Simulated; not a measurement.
# AlTlO2: the cost of one run

Method: DFT PBE, scalar-relativistic, plane waves, PAW.

### 1 The system as given

Symmetry: P3m1, No. 156, trigonal system. The conventional cell has a = 3.234 Å, b = 3.234 Å, c = 5.031 Å, α = 90.00°, β = 90.00°, γ = 120.00°. Around Al (site symmetry 3m) lie 4 O at 1.97 to 2.00 Å. Around Tl (site symmetry 3m) lie 6 O at 2.19 to 2.23 Å. Around O (site symmetry 3m) lie 1 Al at 1.97 Å and 3 Tl at 2.23 Å. O (site symmetry 3m) has 3 Al at 2.00 Å and 3 Tl at 2.19 Å as nearest neighbours.

As a file:

```
Al Tl O
1.0
     3.23450    0.00000    0.00000
    -1.61725    2.80116    0.00000
     0.00000    0.00000    5.03100
Al Tl O
1 1 2
Cartesian
  0.0000 0.0000 4.3239
  1.6172 0.9337 1.1356
  0.0000 0.0000 2.3539
  0.0000 1.8674 0.0000
```

The cell is invented: Al between sheets of the MnO2 type, stage 1 (P3m1, No. 156). Its size is a rough estimate.

### 2 The guess as it stands, on a coarse mesh

Contents of input.yaml:

```yaml
crystal:
  lattice:
    - [3.23449927, 0.0, 0.0]
    - [-1.61724964, 2.80115854, 0.0]
    - [0.0, 0.0, 5.03099791]
  atoms:
    - { symbol: Al, position: [0.0, 0.0, 0.85944999] }
    - { symbol: Tl, position: [0.66666667, 0.33333333, 0.2257193] }
    - { symbol: O, position: [0.0, 0.0, 0.46787758] }
    - { symbol: O, position: [0.33333333, 0.66666667, 0.0] }
basis:
  ecutwfc: 420
kpoints:
  mp_grid: { grid: [6, 6, 4] }
hamiltonian:
  xc: pbe
scf:
  occupations: { method: gaussian, width: 0.1 }
  lower_state_search: "off"
output:
  forces: true
  stress: true
  eigenvalues: true
```

Launch:

```sh
dft run input.yaml --threads 1 --pin off --max-ram 2560MiB --backend cpu --events-out ev --progress --plain --runs-dir out
```

What time and memory should one allow on 1 thread of Arm Neoverse V2, shared host?

About 1.9 s, with a peak of 0.3 GiB.
